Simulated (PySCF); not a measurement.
# C3H9NSi (SMILES CC1C[SiH2]N1) at 6 levels

Aim: a comparison of 6 runs (HF/STO-3G, B3LYP/6-31G*, BP86/cc-pVDZ, PBE0/def2-SVP, PBE/aug-cc-pVDZ, MP2/def2-SVPD) of C3H9NSi. 

Program for the calculation: PySCF 2.14.0.

## Step 1: The system as given

C3H9NSi: 14 atoms, total charge 0, spin state singlet. SMILES: `CC1C[SiH2]N1`. The shape is that of a GFN2-xTB optimisation.

Bond lengths: C1–C2 1.521 Å, C2–C3 1.538 Å, C3–Si4 1.911 Å, C2–N5 1.457 Å, Si4–N5 1.713 Å, C1–H6 1.088 Å, C1–H7 1.089 Å, C1–H8 1.088 Å, C2–H9 1.098 Å, C3–H10 1.086 Å, C3–H11 1.085 Å, Si4–H12 1.464 Å, Si4–H13 1.467 Å, N5–H14 1.006 Å. Some angles: C1–C2–C3 114.1°, C1–C2–N5 113.2°, C3–C2–N5 96.2°, C2–C3–Si4 88.5°, C3–Si4–N5 75.7°, C2–N5–Si4 99.3°, C1–C2–H9 109.2°, C3–C2–H9 112.9°, N5–C2–H9 110.8°, C2–C1–H6 110.2°.

## Step 2: Energy and gradient at HF/STO-3G (run 1)

Contents of start.xyz:

```xyz
14

C     -1.311640    -0.292180     1.100680
C      0.022090    -0.583300     0.429540
C      0.982600     0.616900     0.397090
Si     0.841260     0.615470    -1.508330
N     -0.084280    -0.739180    -1.015390
H     -1.165890    -0.108480     2.162970
H     -1.989410    -1.136640     0.984840
H     -1.767430     0.585540     0.647360
H      0.468860    -1.476600     0.886690
H      0.590270     1.485480     0.917120
H      1.961560     0.390860     0.807850
H      2.042890     0.285040    -2.277270
H      0.136580     1.753540    -2.109330
H     -0.727460    -1.396460    -1.423820
```

Contents of job.py:

```python
from pyscf import gto

molecule = gto.M(
    atom='start.xyz',
    basis='sto-3g',
    max_memory=1860,
    verbose=3,
)

hf = molecule.RHF()
hf.conv_tol = 1e-10
hf.kernel()
if not hf.converged:
    hf = hf.newton().run(hf.mo_coeff, hf.mo_occ)

e_final = hf.e_tot
print(f'total energy: {e_final:.8f} hartree')
grad = hf.nuc_grad_method().kernel()
dip = hf.dip_moment()
pop, q = hf.mulliken_pop()
```

Run with:

```bash
$ OMP_NUM_THREADS=1 python job.py
```

Log:

```text
converged SCF energy = -456.808666183764
total energy: -456.80866618 hartree
--------------- RHF gradients ---------------
         x                y                z
0 C     0.0147361105    -0.0020880428    -0.0115555275
1 C    -0.0044441652     0.0208104302     0.0062798684
2 C    -0.0178369842    -0.0235908883     0.0163800586
3 Si    -0.0078675215    -0.0058774547    -0.0151928675
4 N    -0.0017075138    -0.0000745136     0.0186765258
5 H     0.0027832746    -0.0004473756     0.0012532541
6 H    -0.0006662560    -0.0026856239    -0.0007966817
7 H     0.0011441074     0.0018388268    -0.0027635453
8 H     0.0004488907    -0.0033809110    -0.0046806695
9 H    -0.0012165889     0.0012927317     0.0013647006
10 H     0.0016445610    -0.0001916679     0.0012737490
11 H     0.0173664578    -0.0083179292    -0.0084234666
12 H    -0.0113817102     0.0176381338    -0.0060467026
13 H     0.0069973377     0.0050742844     0.0042313042
----------------------------------------------
Dipole moment(X, Y, Z, Debye):  0.01713,  0.55160, -0.66606
 ** Mulliken pop  **
pop of  0 C 1s            1.99205
pop of  0 C 2s            1.18465
pop of  0 C 2px           0.99058
pop of  0 C 2py           1.01084
pop of  0 C 2pz           1.00626
pop of  1 C 1s            1.99213
pop of  1 C 2s            1.15534
pop of  1 C 2px           0.94775
pop of  1 C 2py           0.97554
pop of  1 C 2pz           0.86224
pop of  2 C 1s            1.99238
pop of  2 C 2s            1.23355
pop of  2 C 2px           0.98231
pop of  2 C 2py           0.96884
pop of  2 C 2pz           1.11053
pop of  3 Si 1s           1.99961
pop of  3 Si 2s           1.98740
pop of  3 Si 3s           1.14850
pop of  3 Si 2px          1.96454
pop of  3 Si 2py          1.96367
pop of  3 Si 2pz          1.96373
pop of  3 Si 3px          0.70974
pop of  3 Si 3py          0.65874
pop of  3 Si 3pz          0.72380
pop of  4 N 1s            1.99509
pop of  4 N 2s            1.49819
pop of  4 N 2px           1.58468
pop of  4 N 2py           1.43555
pop of  4 N 2pz           1.05122
pop of  5 H 1s            0.94500
pop of  6 H 1s            0.94660
pop of  7 H 1s            0.94839
pop of  8 H 1s            0.96523
pop of  9 H 1s            0.95759
pop of  10 H 1s           0.95522
pop of  11 H 1s           1.16601
pop of  12 H 1s           1.16673
pop of  13 H 1s           0.85978
 ** Mulliken atomic charges  **
charge of    0C =     -0.18438
charge of    1C =      0.06700
charge of    2C =     -0.28761
charge of    3Si =      0.88026
charge of    4N =     -0.56473
charge of    5H =      0.05500
charge of    6H =      0.05340
charge of    7H =      0.05161
charge of    8H =      0.03477
charge of    9H =      0.04241
charge of   10H =      0.04478
charge of   11H =     -0.16601
charge of   12H =     -0.16673
charge of   13H =      0.14022
```

It took 4.2 s on 1 thread of Intel Xeon at 2.70GHz, shared host; peak memory 0.12 GiB.

## Step 3: Energy and forces at B3LYP/6-31G(d) (Cartesian functions) (run 2)

Contents of job.py:

```python
from pyscf import gto, dft

mol = gto.M(
    atom='''
C     -1.311640    -0.292180     1.100680
C      0.022090    -0.583300     0.429540
C      0.982600     0.616900     0.397090
Si     0.841260     0.615470    -1.508330
N     -0.084280    -0.739180    -1.015390
H     -1.165890    -0.108480     2.162970
H     -1.989410    -1.136640     0.984840
H     -1.767430     0.585540     0.647360
H      0.468860    -1.476600     0.886690
H      0.590270     1.485480     0.917120
H      1.961560     0.390860     0.807850
H      2.042890     0.285040    -2.277270
H      0.136580     1.753540    -2.109330
H     -0.727460    -1.396460    -1.423820
''',
    cart=True,
    charge=0,
    basis='6-31g*',
    max_memory=1860,
    verbose=4,
)

calc0 = dft.RKS(mol)
calc0.xc = 'b3lyp'
calc0.conv_tol = 1e-10
calc0.grids.level = 5
calc0.kernel()
if not calc0.converged:
    calc0 = calc0.newton().run(calc0.mo_coeff, calc0.mo_occ)

e_final = calc0.e_tot
print('E(%s) = %.9f' % ('B3LYP', e_final))
grad = calc0.nuc_grad_method().kernel()
dip = calc0.dip_moment()
pop, q = calc0.mulliken_pop()
```

Run with:

```bash
$ OMP_NUM_THREADS=1 python job.py
```

Log:

```text
PySCF version 2.14.0

[... 83 lines left out ...]
converged SCF energy = -463.972135407581
[... 13 lines left out ...]
Dipole moment(X, Y, Z, Debye): -0.47376, -0.27014,  0.22491
[... 112 lines left out ...]
charge of   13H =      0.28914
```

Wall time 57 s (1 thread of Intel Xeon at 2.70GHz, shared host); peak memory 1 GiB.

Runs 3 to 5 aren't shown in full; the table further down has their settings and results.

## Step 4: Energy and gradient at MP2/def2-SVPD (run 6)

Contents of job.py:

```python
from pyscf import gto, scf, mp

system = gto.M(
    atom='''
C       -1.311640      -0.292180       1.100680
C        0.022090      -0.583300       0.429540
C        0.982600       0.616900       0.397090
Si       0.841260       0.615470      -1.508330
N       -0.084280      -0.739180      -1.015390
H       -1.165890      -0.108480       2.162970
H       -1.989410      -1.136640       0.984840
H       -1.767430       0.585540       0.647360
H        0.468860      -1.476600       0.886690
H        0.590270       1.485480       0.917120
H        1.961560       0.390860       0.807850
H        2.042890       0.285040      -2.277270
H        0.136580       1.753540      -2.109330
H       -0.727460      -1.396460      -1.423820
''',
    basis='def2-svpd',
    max_memory=1860,
    spin=0,
    verbose=4,
)

mf = scf.RHF(system)
mf.conv_tol = 1e-10
mf.kernel()
if not mf.converged:
    mf = mf.newton().run(mf.mo_coeff, mf.mo_occ)

pt = mp.MP2(mf, frozen=9).run()
etot = pt.e_tot
print(f'total energy: {etot:.8f} hartree')
grad = pt.nuc_grad_method().kernel()
mf.analyze()
```

Run with:

```bash
$ OMP_NUM_THREADS=1 python job.py
```

Log:

```text
PySCF version 2.14.0

[... 94 lines left out ...]
DFT Exchange-Correlation Energy =      -45.837112927384624
[... 23 lines left out ...]
MO #22  energy= -0.471337965786742 occ= 2
[... 21 lines left out ...]
MO #44  energy= 0.305741088163953  occ= 0
[... 21 lines left out ...]
MO #66  energy= 0.513731256680486  occ= 0
[... 21 lines left out ...]
MO #88  energy= 0.732317762385873  occ= 0
[... 21 lines left out ...]
MO #110 energy= 1.24763481050931   occ= 0
[... 21 lines left out ...]
MO #132 energy= 1.96439502769267   occ= 0
[... 21 lines left out ...]
MO #154 energy= 2.53879377108677   occ= 0
[... 21 lines left out ...]
MO #176 energy= 3.82689109955037   occ= 0
[... 193 lines left out ...]
Dipole moment(X, Y, Z, Debye): -0.41357, -0.19436,  0.08375
```

Run time: 2.3 min. Hardware: 1 thread of Intel Xeon at 2.70GHz, shared host; peak memory 1.8 GiB.

## Step 5: The series

```csv
run,level,Cartesian functions,integration grid,frozen core orbitals,energy (Eh),dipole moment (D) of the reference,HOMO energy (eV),LUMO energy (eV),wall time
1,HF/STO-3G,no,–,–,-456.808666,0.86,-7.07,11.20,4.2 s
2,B3LYP/6-31G* (Cartesian functions),yes,5,–,-463.972135,0.59,-5.96,0.33,57 s
3,BP86/cc-pVDZ,no,5,–,-463.987322,0.72,-5.03,-0.35,78 s
4,PBE0/def2-SVP,no,5,–,-463.424318,0.64,-6.38,0.62,78 s
5,PBE/aug-cc-pVDZ,no,5,–,-463.595045,0.62,-5.16,-0.86,5.3 min
6,MP2/def2-SVPD,no,–,9,-462.735967,0.46,-9.81,2.62,2.3 min
```

## Step 6: Summary of results

| quantity | value |
| --- | --- |
| run 6: total energy | -462.73597 Eh |
| run 6: dipole moment (Hartree–Fock density) | 0.46 D |
| run 6: HOMO energy (Hartree–Fock orbitals) | -9.81 eV |
| run 6: LUMO energy (Hartree–Fock orbitals) | 2.62 eV |
| run 6: HOMO–LUMO gap (Hartree–Fock orbitals) | 12.43 eV |
| run 6: correlation energy (9 core orbitals frozen) | -723.3 mEh |
| run 6: largest force on an atom | 1.517 eV/Å |

What this shows: Among the runs that give it from their own density at one geometry, the dipole moment runs from 0.59 D (B3LYP/6-31G*) to 0.86 D (HF/STO-3G). The two ends differ in method and basis. Among the like runs compared (one geometry, species and surroundings), the HOMO–LUMO gap runs from 4.30 eV (PBE/aug-cc-pVDZ) to 18.26 eV (HF/STO-3G). Totals of different functionals can't be ranked against each other. In run 1 the basis is minimal, so dipoles, gaps and forces are rough. All runs together took 11 min, the longest 5.3 min.
